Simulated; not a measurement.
# NaW: one candidate structure, part 2 of 2

Aim: relax NaW from this start, AuCd (B19) type (Pmma, No. 51), and see where it ends.

DFT PBE, scalar-relativistic, plane waves, PAW. Earlier steps stand in the parts before.

## (4) Relaxing cell and atoms (candidate A)

File input.yaml:

```yaml
crystal:
  lattice:
    - [4.8306478498, 0.0, 0.0]
    - [0.0, 2.5850998855, 0.0]
    - [0.0, 0.0, 6.431271541]
  atoms:
    - { symbol: Na, position: [0.75, 0.0, 0.6229082953] }
    - { symbol: Na, position: [0.25, 0.0, 0.3770917047] }
    - { symbol: W, position: [0.75, 0.5, 0.0739949423] }
    - { symbol: W, position: [0.25, 0.5, 0.9260050577] }
basis:
  ecutwfc: 420
kpoints:
  mp_grid: { grid: [10, 18, 8] }
hamiltonian:
  xc: pbe
scf:
  occupations: { method: gaussian, width: 0.1 }
output:
  forces: true
  stress: true
  eigenvalues: true
relax:
  adjacent_minimum: "off"
  f_tol: 0.01
  max_steps: 80
  cell: { stress_tol: 0.05 }
```

On the command line:

```sh
> dft run input.yaml --threads 1 --pin off --max-ram 2560MiB --backend cpu --events-out ev --progress --plain --runs-dir out
```

Log:

```text
Warning: RAYON_NUM_THREADS=1 ignored (pool sized by the plan → 1); use --threads N
Engine: dft, x86_64-unknown-linux-gnu
Pseudopotentials: kind: paw
Pseudopotential: Na, paw, valence charge 9, recommended cutoff 420 eV (normal), Na.paw
Pseudopotential: W, paw, valence charge 14, recommended cutoff 420 eV (normal), W.paw
Functional definition: PBE
  parameter kappa = 0.804
  parameter beta = 0.06672455060314922
  exchange = pbe_x(kappa = kappa, mu = beta*pi^2/3)
  correlation = pbe_c(beta = beta)
Crystal: 4 atoms, lattice volume = 80.312 Å³
Basis set: ecut = 420 eV, 1561 PW (Γ), exchange–correlation on 72×36×90 points (8 copies of the dense FFT grid, shifted against one another)
Bands: 28, of which v1, the nominal top of the filled ones, is band 23 counted from 1 (22 counted from 0)
Symmetry: 8 space group operations
Space group: Pmma (ITA 51), of the structure as read, at distance tolerance 4.3e-5 Å
k-points: 300 of 1440
Non-local potential: Na, projectors of the file, l = 0: 3, l = 1: 2, l = 2: 1
Non-local potential: W, projectors of the file, l = 0: 3, l = 1: 2, l = 2: 2, l = 3: 1
PAW form: soft (Blöchl's): semilocal exchange-correlation on the pseudo side does not see the compensation charge
PAW one-centre angular grid: Na, 110 points (default); XC on 64 Gauss nodes
PAW one-centre angular grid: W, 590 points (default); XC on 64 Gauss nodes
Initial density: superposition of atomic densities (neutral atoms: chi_scale 0, normalization atom), corrected by the library's trained network
Initial wavefunctions: pseudopotential atomic-orbital guess
Functional: x = pbe(κ = 0.804, μ = 0.2195149727645171), c = pbe(β = 0.06672455060314922)
SCF iter   1: F=—  HF=-23738.383329 eV  |F-HF|=—  |Δ(HF+E_count)|=         —  Δρ=7.48e-3  dr2=1.06e-1  ethr=1.77e-3  ⟨swp⟩=5.0  Hψ=33990  notcnv=0
preconditioner: auto → Kerker (q_TF=auto, 2.486 Å⁻¹)  [metal: Δε(μ)=0.002 eV  Ē_g=4.240 eV  σ=0.100 eV  W_gap=0.01  n_scr=16 (ndim 8)  ℏωp=15.5 eV  f_vac=0.000  D(μ)=2.67/eV (n_scr^D=16)]
SCF iter   2: F=—  HF=-23738.374018 eV  |F-HF|=—  |Δ(HF+E_count)|=   9.31e-3  Δρ=4.42e-3  dr2=4.87e-2  ethr=2.30e-4  ⟨swp⟩=1.0  Hψ=10801  notcnv=0
SCF iter   3: F=—  HF=-23738.366354 eV  |F-HF|=—  |Δ(HF+E_count)|=   7.66e-3  Δρ=8.93e-4  dr2=2.84e-3  ethr=1.06e-4  ⟨swp⟩=2.0  Hψ=9340  notcnv=0
SCF iter   4: F=—  HF=-23738.365635 eV  |F-HF|=—  |Δ(HF+E_count)|=   7.20e-4  Δρ=4.36e-4  dr2=1.93e-4  ethr=6.17e-6  ⟨swp⟩=2.2  Hψ=10447  notcnv=0
SCF iter   5: F=—  HF=-23738.365573 eV  |F-HF|=—  |Δ(HF+E_count)|=   6.12e-5  Δρ=1.56e-4  dr2=2.14e-5  ethr=4.19e-7  ⟨swp⟩=2.0  Hψ=14374  notcnv=0
SCF iter   6: F=—  HF=-23738.365530 eV  |F-HF|=—  |Δ(HF+E_count)|=   4.32e-5  Δρ=4.05e-5  dr2=1.73e-6  ethr=4.66e-8  ⟨swp⟩=2.0  Hψ=14456  notcnv=0  defer=27
SCF iter   7: F=-23738.365530 eV  HF=-23738.365530 eV  |F-HF|=1.58e-8  |Δ(HF+E_count)|=   1.49e-7  Δρ=9.74e-6  dr2=9.33e-8  ethr=2.17e-10  ⟨swp⟩=5.2  Hψ=34044  notcnv=0
SCF 1 converged in 7 iterations: F = -23738.365530 eV  dr2 = 9.33e-8
relax step   1: F+E_penalty+E_count = -23738.36553031 eV  Δ(F+E_penalty+E_count) = +0.000e0 eV  max|allowed force component| = 1.813e-1 eV/Å  Δτ_max = 0.0000 Å  P = +0.845 GPa  Ω = 80.312 Å³  (7 SCF iters, dr2 threshold 1.00e-7 eV, accepted)
Crystal: 4 atoms, lattice volume = 79.026 Å³
Basis set: ecut = 420 eV, 1535 PW (Γ), exchange–correlation on 72×36×90 points (8 copies of the dense FFT grid, shifted against one another)
Initial density: handed on by an earlier stage of this run
Initial wavefunctions: those handed on with the density
iter 1 solved again at ethr=7.50e-5 eV; its pass at ethr=3.10e-3 eV (dr2=3.45e-2 eV) is discarded
SCF iter   1: F=—  HF=-23738.316549 eV  |F-HF|=—  |Δ(HF+E_count)|=         —  Δρ=9.52e-3  dr2=3.54e-2  ethr=7.50e-5  ⟨swp⟩=1.1  Hψ=40971  notcnv=0
preconditioner: auto → Kerker (q_TF=auto, 2.493 Å⁻¹)  [metal: Δε(μ)=0.005 eV  Ē_g=4.164 eV  σ=0.100 eV  W_gap=0.03  n_scr=16 (ndim 8)  ℏωp=15.6 eV  f_vac=0.000  D(μ)=3.59/eV (n_scr^D=30)]
SCF iter   2: F=—  HF=-23738.312449 eV  |F-HF|=—  |Δ(HF+E_count)|=   4.10e-3  Δρ=5.52e-3  dr2=1.31e-2  ethr=7.50e-5  ⟨swp⟩=1.0  Hψ=8408  notcnv=0
SCF iter   3: F=—  HF=-23738.310404 eV  |F-HF|=—  |Δ(HF+E_count)|=   2.05e-3  Δρ=5.04e-4  dr2=1.50e-4  ethr=2.85e-5  ⟨swp⟩=2.5  Hψ=12195  notcnv=0
SCF iter   4: F=—  HF=-23738.310421 eV  |F-HF|=—  |Δ(HF+E_count)|=   1.70e-5  Δρ=1.80e-4  dr2=2.72e-5  ethr=3.25e-7  ⟨swp⟩=2.5  Hψ=13992  notcnv=0
SCF iter   5: F=—  HF=-23738.310422 eV  |F-HF|=—  |Δ(HF+E_count)|=   1.41e-6  Δρ=4.63e-5  dr2=3.86e-6  ethr=5.90e-8  ⟨swp⟩=2.1  Hψ=12665  notcnv=0
SCF iter   6: F=-23738.310422 eV  HF=-23738.310422 eV  |F-HF|=1.78e-7  |Δ(HF+E_count)|=   4.31e-7  Δρ=1.49e-5  dr2=3.55e-7  ethr=8.70e-10  ⟨swp⟩=3.6  Hψ=35757  notcnv=0
the search or the solves at the SCF's close seem to have found levels that the self-consistency loop had missed (the run counts 3). By its estimate they hold under 1e-12 electrons; where the run keeps them, the occupations were computed again with them
SCF 2 converged in 6 iterations: F = -23738.310422 eV  dr2 = 3.55e-7
relax step   2: F+E_penalty+E_count = -23738.31042173 eV  Δ(F+E_penalty+E_count) = +5.511e-2 eV  max|allowed force component| = 6.851e-1 eV/Å  Δτ_max = 0.0981 Å  P = +0.700 GPa  Ω = 79.026 Å³  energy of the carried Pulay correction = +2.204e-4 eV  (6 SCF iters, dr2 threshold 4.00e-7 eV, rejected (line search))
Crystal: 4 atoms, lattice volume = 81.224 Å³
Basis set: ecut = 420 eV, 1583 PW (Γ), exchange–correlation on 72×36×90 points (8 copies of the dense FFT grid, shifted against one another)
iter 1 solved again at ethr=5.33e-5 eV; its pass at ethr=3.10e-3 eV (dr2=2.45e-2 eV) is discarded
SCF iter   1: F=—  HF=-23738.387201 eV  |F-HF|=—  |Δ(HF+E_count)|=         —  Δρ=7.38e-3  dr2=2.50e-2  ethr=5.33e-5  ⟨swp⟩=1.1  Hψ=40503  notcnv=0
preconditioner: auto → Kerker (q_TF=auto, 2.482 Å⁻¹)  [metal: Δε(μ)=0.005 eV  Ē_g=4.176 eV  σ=0.100 eV  W_gap=0.03  n_scr=16 (ndim 8)  ℏωp=15.4 eV  f_vac=0.000  D(μ)=2.32/eV (n_scr^D=10)]
SCF iter   2: F=—  HF=-23738.383779 eV  |F-HF|=—  |Δ(HF+E_count)|=   3.42e-3  Δρ=4.29e-3  dr2=9.55e-3  ethr=5.33e-5  ⟨swp⟩=1.0  Hψ=8400  notcnv=0
SCF iter   3: F=—  HF=-23738.381979 eV  |F-HF|=—  |Δ(HF+E_count)|=   1.80e-3  Δρ=4.21e-4  dr2=1.14e-4  ethr=2.08e-5  ⟨swp⟩=2.7  Hψ=12924  notcnv=0
SCF iter   4: F=—  HF=-23738.381995 eV  |F-HF|=—  |Δ(HF+E_count)|=   1.64e-5  Δρ=1.44e-4  dr2=1.39e-5  ethr=2.48e-7  ⟨swp⟩=2.2  Hψ=13825  notcnv=0
SCF iter   5: F=—  HF=-23738.381987 eV  |F-HF|=—  |Δ(HF+E_count)|=   7.99e-6  Δρ=3.73e-5  dr2=1.60e-6  ethr=3.03e-8  ⟨swp⟩=2.0  Hψ=14345  notcnv=0
SCF iter   6: F=—  HF=-23738.381988 eV  |F-HF|=—  |Δ(HF+E_count)|=   2.04e-7  Δρ=1.18e-5  dr2=1.58e-7  ethr=3.47e-9  ⟨swp⟩=2.3  Hψ=10973  notcnv=0
SCF iter   7: F=—  HF=-23738.381988 eV  |F-HF|=—  |Δ(HF+E_count)|=   3.54e-8  Δρ=3.58e-6  dr2=2.49e-8  ethr=3.43e-10  ⟨swp⟩=1.7  Hψ=9438  notcnv=0
SCF iter   8: F=—  HF=-23738.381988 eV  |F-HF|=—  |Δ(HF+E_count)|=   2.78e-9  Δρ=1.08e-6  dr2=4.34e-9  ethr=5.41e-11  ⟨swp⟩=2.0  Hψ=9690  notcnv=0
SCF iter   9: F=—  HF=-23738.381988 eV  |F-HF|=—  |Δ(HF+E_count)|=  7.31e-10  Δρ=3.75e-7  dr2=2.82e-10  ethr=9.43e-12  ⟨swp⟩=1.9  Hψ=9479  notcnv=0
SCF iter  10: F=-23738.381988 eV  HF=-23738.381988 eV  |F-HF|=3.64e-12  |Δ(HF+E_count)|=  7.28e-12  Δρ=9.73e-8  dr2=8.31e-12  ethr=1.00e-12  ⟨swp⟩=4.5  Hψ=27374  notcnv=0
SCF 3 converged in 10 iterations: F = -23738.381988 eV  dr2 = 8.31e-12
relax step   3: F+E_penalty+E_count = -23738.38198755 eV  Δ(F+E_penalty+E_count) = -1.646e-2 eV  max|allowed force component| = 1.540e-1 eV/Å  Δτ_max = 0.0256 Å  P = -0.325 GPa  Ω = 81.224 Å³  energy of the carried Pulay correction = -1.543e-4 eV  (10 SCF iters, accepted)
[... 11 lines left out ...]
relax step   4: F+E_penalty+E_count = -23738.38550909 eV  Δ(F+E_penalty+E_count) = -3.522e-3 eV  max|allowed force component| = 6.378e-2 eV/Å  Δτ_max = 0.0213 Å  P = +0.488 GPa  Ω = 81.144 Å³  energy of the carried Pulay correction = -1.407e-4 eV  (6 SCF iters, dr2 threshold 4.00e-7 eV, accepted)
[... 12 lines left out ...]
relax step   5: F+E_penalty+E_count = -23738.38740722 eV  Δ(F+E_penalty+E_count) = -1.898e-3 eV  max|allowed force component| = 2.751e-2 eV/Å  Δτ_max = 0.0156 Å  P = +0.085 GPa  Ω = 81.240 Å³  energy of the carried Pulay correction = -1.569e-4 eV  (6 SCF iters, dr2 threshold 4.00e-7 eV, accepted)
[... 11 lines left out ...]
relax step   6: F+E_penalty+E_count = -23738.38768455 eV  Δ(F+E_penalty+E_count) = -2.773e-4 eV  max|allowed force component| = 6.541e-4 eV/Å  Δτ_max = 0.0061 Å  P = -0.015 GPa  Ω = 81.385 Å³  energy of the carried Pulay correction = -1.812e-4 eV  (6 SCF iters, dr2 threshold 9.78e-8 eV, accepted)
[... 13 lines left out ...]
relax step   7: F+E_penalty+E_count = -23738.38769204 eV  Δ(F+E_penalty+E_count) = -7.485e-6 eV  max|allowed force component| = 1.543e-4 eV/Å  Δτ_max = 0.0002 Å  P = -0.001 GPa  Ω = 81.370 Å³  energy of the carried Pulay correction = -1.788e-4 eV  (6 SCF iters, dr2 threshold 6.69e-9 eV, accepted)
Basis set: ecut = 420 eV, 1591 PW (Γ), exchange–correlation on 64×36×90 points (8 copies of the dense FFT grid, shifted against one another)
Initial wavefunctions: pseudopotential atomic-orbital guess (no wavefunctions were taken with the density)
iter 1 solved again at ethr=6.61e-8 eV; its pass at ethr=3.10e-3 eV (dr2=3.04e-5 eV) is discarded
SCF iter   1: F=—  HF=-23738.387414 eV  |F-HF|=—  |Δ(HF+E_count)|=         —  Δρ=2.64e-4  dr2=1.37e-6  ethr=6.61e-8  ⟨swp⟩=3.0  Hψ=52112  notcnv=0
preconditioner: auto → Kerker (q_TF=auto, 2.481 Å⁻¹)  [metal: Δε(μ)=0.004 eV  Ē_g=4.190 eV  σ=0.100 eV  W_gap=0.02  n_scr=16 (ndim 8)  ℏωp=15.4 eV  f_vac=0.000  D(μ)=2.26/eV (n_scr^D=10)]
SCF iter   2: F=—  HF=-23738.387753 eV  |F-HF|=—  |Δ(HF+E_count)|=   3.40e-4  Δρ=1.34e-4  dr2=3.57e-7  ethr=2.98e-9  ⟨swp⟩=2.0  Hψ=11925  notcnv=0
SCF iter   3: F=—  HF=-23738.387862 eV  |F-HF|=—  |Δ(HF+E_count)|=   1.09e-4  Δρ=5.87e-6  dr2=3.73e-9  ethr=7.77e-10  ⟨swp⟩=2.0  Hψ=14712  notcnv=0
SCF iter   4: F=—  HF=-23738.387862 eV  |F-HF|=—  |Δ(HF+E_count)|=   1.75e-7  Δρ=1.02e-6  dr2=1.32e-9  ethr=8.11e-12  ⟨swp⟩=2.0  Hψ=14633  notcnv=0
SCF iter   5: F=—  HF=-23738.387862 eV  |F-HF|=—  |Δ(HF+E_count)|=  6.80e-10  Δρ=4.88e-7  dr2=4.70e-10  ethr=2.87e-12  ⟨swp⟩=2.5  Hψ=12152  notcnv=0
SCF iter   6: F=—  HF=-23738.387862 eV  |F-HF|=—  |Δ(HF+E_count)|=  1.09e-11  Δρ=1.43e-7  dr2=8.06e-11  ethr=1.02e-12  ⟨swp⟩=2.2  Hψ=12186  notcnv=0
SCF iter   7: F=-23738.387862 eV  HF=-23738.387862 eV  |F-HF|=3.64e-12  |Δ(HF+E_count)|=  2.55e-11  Δρ=5.50e-8  dr2=1.26e-11  ethr=1.00e-12  ⟨swp⟩=4.0  Hψ=24850  notcnv=0
SCF 8 converged in 7 iterations: F = -23738.387862 eV  dr2 = 1.26e-11
relax step   8: F+E_penalty+E_count = -23738.38786241 eV  Δ(F+E_penalty+E_count) = -1.704e-4 eV  max|allowed force component| = 1.463e-4 eV/Å  Δτ_max = 0.0000 Å  P = -0.002 GPa  Ω = 81.370 Å³  stress off target by 5.93e-3 GPa  SCF on the basis re-selected at this cell (its energy is not comparable with the rows above)  (7 SCF iters)
basis re-selected at this cell: Δ(F+E_penalty+E_count) = -1.704e-4 eV, ΔP = -0.001 GPa vs the last step (what re-selecting the basis moved, of the pressure what is left beyond the Pulay correction that the steps carried, after the strain that the cell walked since its last selection, with what the two solves' SCF thresholds leave and, on support functions, any second-order correction that the steps lacked; it is no measure of the basis error at this ecutwfc). The dense FFT grid was sized anew with the basis: this SCF ran on 32×18×45 points, the steps before it on 36×18×45, so part of this shift can come from that change (see relax.cell in the input reference). This SCF's stress stands 5.93e-3 GPa from its target on what of the cell is left free (relax.cell.stress_tol is 5.00e-2 GPa) and its largest allowed force component is 1.46e-4 eV/Å (relax.f_tol is 1.00e-2 eV/Å): within both
SCF converged after 7 iterations
Free energy (F): -23738.387862 eV
Harris-Foulkes:  -23738.387862 eV  (|F-HF|=3.64e-12)
Internal energy: -23738.376542 eV  (E = F + TS)
E sigma→0 (E₀):  -23738.382202 eV
Entropy (-TS):   -0.011320 eV (-2.830 meV/atom)
Fermi energy:    10.433087 eV
--- Per-component energies (eV) ---
  E_band       = -796.392170
  E_kinetic    = 1135.939866
  E_local      = -4669.166864  (includes V_loc(G=0)·N_el)
  E_nonlocal   = 237.380402
  E_hartree    = 1700.709235
  E_xc         = -607.665085
  E_vxc        = -572.386041  (∫ρ·V_xc dr)
  E_paw        = -17651.784944  (= ΣΔE_a)
  E_vpaw       = -329.577708  (= ΣTr[D̂ρ^β])
  E_aug_tail   = -0.000183  (compensation charges beyond the density's cutoff)
  E_ewald      = -3883.788969
  E_smearing   = -0.011320  (= −TS)
  E_closure    = 0.000000  (closes the sum)
  Σ components = -23738.387862   (vs F -23738.387862, Δ=0.00e0)
--- Forces (eV/Å), atoms counted from 1 ---
  atom   1  Na     0.00000000     0.00000000    -0.00014630
  atom   2  Na     0.00000000     0.00000000     0.00014630
  atom   3  W      0.00000000     0.00000000     0.00001114
  atom   4  W      0.00000000     0.00000000    -0.00001114
  max |Σ_I F_I| component: 1.69e-21 eV/Å
--- Stress (GPa, compression-positive) ---
       -0.002332       0.000000       0.000000
        0.000000       0.001807       0.000000
        0.000000       0.000000      -0.005926
  P = ⅓ Tr σ = -0.0022 GPa (-0.022 kbar)
--- Band table (eV; the first three rows and the last of 300) ---
  k-point 0: bands = ["-63.1609", "-63.0377", "-41.8434", "-41.8265", "-28.0068", "-27.3919", "-27.3191", "-26.8011", "-26.7532", "-26.6617", "-13.8157", "-13.7330", "-13.6855", "-13.6818", "-13.6223", "-13.6077", "3.7644", "7.0138", "7.1554", "8.3142", "8.3458", "9.3509", "10.0598", "10.0796", "12.0779", "12.2907", "12.5603", "13.9147"]
  k-point 1: bands = ["-63.1609", "-63.0377", "-41.8434", "-41.8265", "-28.0068", "-27.3919", "-27.3191", "-26.8011", "-26.7532", "-26.6617", "-13.8157", "-13.7329", "-13.6854", "-13.6822", "-13.6223", "-13.6077", "3.7879", "6.9873", "7.1606", "8.1039", "8.5199", "9.3305", "10.0043", "10.0868", "12.1506", "12.2908", "12.7928", "13.9146"]
  k-point 2: bands = ["-63.1609", "-63.0377", "-41.8435", "-41.8265", "-28.0068", "-27.3918", "-27.3191", "-26.8011", "-26.7532", "-26.6617", "-13.8158", "-13.7326", "-13.6854", "-13.6829", "-13.6223", "-13.6077", "3.8474", "6.9154", "7.1672", "7.8958", "8.6571", "9.2847", "9.9008", "10.1017", "12.2909", "12.3421", "13.3700", "13.9144"]
  k-point 299: bands = ["-62.9995", "-62.9995", "-41.7841", "-41.7841", "-28.0018", "-28.0018", "-27.5117", "-27.5117", "-26.9390", "-26.9390", "-14.0516", "-14.0516", "-13.7210", "-13.7210", "-13.6157", "-13.6157", "6.8728", "6.8728", "8.7337", "8.7337", "9.4435", "9.4435", "10.7341", "10.7341", "13.2791", "13.2791", "15.2681", "15.2681"]
--- Relaxed structure (7 steps of the walk, 6 accepted, 1 SCFs on fresh bases) ---
  F+E_penalty+E_count = -23738.38786241 eV   max|allowed force component| = 1.463e-4 eV/Å   (the final SCF, on the basis selected at the relaxed cell)
  cell:  # Å, volume = 81.3703 Å³
    - [4.7600697992568595, 0.0, 0.0]
    - [0.0, 2.62299168134992, 0.0]
    - [0.0, 0.0, 6.517121419672084]
  atoms:
    - { symbol: Na, position: [0.75, -1.1640809529195486e-36, 0.6285837378010039] }
    - { symbol: Na, position: [0.24999999999999997, 3.492242858758645e-36, 0.371416262198996] }
    - { symbol: W, position: [0.75, 0.49999999999999994, 0.07612061312220425] }
    - { symbol: W, position: [0.24999999999999997, 0.49999999999999994, 0.9238793868777955] }
```

Wall time 2.3 min (1 thread of Intel Xeon 6975P-C (Granite Rapids), shared host); peak memory 0.78 GiB.

Step by step:

| step | E - E(step 1) (eV/cell) | largest force component (eV/Å) | pressure (GPa) | volume (Å³) |
| --- | --- | --- | --- | --- |
| 1 | 0.0000 | 0.1813 | 0.84 | 80.31 |
| 2 | 0.0551 | 0.6851 | 0.70 | 79.03 |
| 3 | -0.0165 | 0.1540 | -0.33 | 81.22 |
| 4 | -0.0200 | 0.0638 | 0.49 | 81.14 |
| 5 | -0.0219 | 0.0275 | 0.08 | 81.24 |
| 6 | -0.0222 | 0.0007 | -0.01 | 81.38 |
| 7 | -0.0222 | 0.0002 | 0.00 | 81.37 |
| 8 | -0.0223 | 0.0001 | 0.00 | 81.37 |

Step 1 is the start. Step 8 repeats the geometry before it on a plane-wave basis chosen anew for that cell, so its energy need not be comparable with the rows above. Step 2 was tried and not accepted.

|  | before | after | change |
| --- | --- | --- | --- |
| a (Å) | 4.831 | 4.760 | -1.5 % |
| b (Å) | 2.585 | 2.623 | +1.5 % |
| c (Å) | 6.431 | 6.517 | +1.3 % |
| volume (Å³/atom) | 20.08 | 20.34 | +1.3 % |
| shortest distance (Å) | 2.585 | 2.579 | -0.3 % |
| space group (0.01 Å) | Pmma | Pmma | same |

Forces and stress were held to the start's 8 operations: a distortion of lower symmetry was not tested.

## (5) Changing settings: pseudopotentials.kind nc, pseudopotentials.accuracy standard, occupations.method fermi_dirac, occupations.width 0.005, preconditioner local_kerker, ecutwfc left out

File input.yaml:

```yaml
crystal:
  lattice:
    - [4.7600697993, 0.0, 0.0]
    - [0.0, 2.6229916813, 0.0]
    - [0.0, 0.0, 6.5171214197]
  atoms:
    - { symbol: Na, position: [0.75, 0.0, 0.6285837378] }
    - { symbol: Na, position: [0.25, 0.0, 0.3714162622] }
    - { symbol: W, position: [0.75, 0.5, 0.0761206131] }
    - { symbol: W, position: [0.25, 0.5, 0.9238793869] }
kpoints:
  mp_grid: { grid: [10, 18, 8] }
hamiltonian:
  xc: pbe
  pseudopotentials: { kind: nc, accuracy: standard }
scf:
  occupations: { method: fermi_dirac, width: 0.005 }
  mixing: { preconditioner: local_kerker }
output:
  forces: true
  eigenvalues: true
  stress: true
```

On the command line:

```sh
> dft run input.yaml --threads 1 --pin off --max-ram 2560MiB --backend cpu --events-out ev --progress --plain --runs-dir out
```

Log (excerpt; [...] marks lines left out):

```text
Warning: RAYON_NUM_THREADS=1 ignored (pool sized by the plan → 1); use --threads N
[...]
Pseudopotentials: kind: nc
Pseudopotential: Na, nc, valence charge 9, recommended cutoff 1197.300995 eV (normal), Na.nc.paw (PseudoDojo's, or run here from an input of PseudoDojo's; its table is named by hamiltonian.pseudopotentials.accuracy)
Pseudopotential: W, nc, valence charge 14, recommended cutoff 1006.821291 eV (normal), W.nc.paw (PseudoDojo's, or run here from an input of PseudoDojo's; its table is named by hamiltonian.pseudopotentials.accuracy)
Functional definition: PBE
[...]
Crystal: 4 atoms, lattice volume = 81.370 Å³
Basis set: ecut = 1197.300995 eV, 7641 PW (Γ), exchange–correlation on 108×60×150 points (8 copies of the dense FFT grid, shifted against one another)
Bands: 28, of which v1, the nominal top of the filled ones, is band 23 counted from 1 (22 counted from 0)
Symmetry: 8 space group operations
[...]
k-points: 300 of 1440
[...]
SCF iter   1: F=—  HF=-6617.765302 eV  |F-HF|=—  |Δ(HF+E_count)|=         —  Δρ=1.13e-1  dr2=3.21e1  ethr=3.10e-3  ⟨swp⟩=5.5  Hψ=34020  notcnv=0
[...]
SCF iter   8: F=-6611.913334 eV  HF=-6611.913334 eV  |F-HF|=1.35e-9  |Δ(HF+E_count)|=  8.93e-10  Δρ=2.95e-6  dr2=3.90e-9  ethr=2.17e-10  ⟨swp⟩=10.1  Hψ=48683  notcnv=0
[...]
SCF converged after 8 iterations
Free energy (F): -6611.913334 eV
[...]
E sigma→0 (E₀):  -6611.913171 eV
Entropy (-TS):   -0.000328 eV (-0.082 meV/atom)
Fermi energy:    10.344713 eV
[...]
--- Forces (eV/Å), atoms counted from 1 ---
  atom   1  Na     0.00000000     0.00000000    -0.00137242
  atom   2  Na     0.00000000     0.00000000     0.00137242
  atom   3  W      0.00000000     0.00000000    -0.02847123
  atom   4  W      0.00000000     0.00000000     0.02847123
[...]
--- Stress (GPa, compression-positive) ---
        0.094950       0.000000       0.000000
        0.000000       0.049195       0.000000
        0.000000       0.000000      -0.017352
  P = ⅓ Tr σ = 0.0423 GPa (0.423 kbar)
--- Band table (eV; the first three rows and the last of 300) ---
[...]
```

It took 83 s on 1 thread of Intel Xeon 6975P-C (Granite Rapids), shared host; peak memory 1.8 GiB.

```
    run     ending   energy change  pressure (GPa)  gap (eV)  force (eV/Å)  cycles     time
 step 4  converged               -             0.0      0.00          0.00       -  2.3 min
variant  converged  not comparable             0.0      0.00          0.03       8     83 s
```

After a change of potentials the difference of the totals has no physical meaning; the largest force goes from 0.00 to 0.03 eV/Å. The smearing and cutoff changed too.

## (6) What came out

What follows sums up all 2 parts.

Formation energies count from the elements, computed with the same settings in runs not shown here.

Rows marked E are candidates relaxed earlier by the same steps.

| candidate | start | space group at the end | atoms | volume (Å³/atom) | energy above the lowest (meV/atom) | gap on the mesh (eV) | formation energy (eV/atom) |
| --- | --- | --- | --- | --- | --- | --- | --- |
| A | AuCd (B19) type (Pmma, No. 51) | Pmma | 4 | 20.34 | 0.0 | 0.00 | +1.025 |
| E1 | GeS type (Pnma, No. 62) | Pnma | 8 | 22.10 | 289.0 | 0.00 | +1.314 |

**Reading.** The lowest is A, in Pmma; E1 follows 289 meV/atom higher. The ranking holds among these candidates alone. The lowest formation energy here, +1.02 eV/atom, is positive, so the elements lie lower than the structures tried; another structure of the compound can lie lower. Spin-orbit coupling is left out for W.
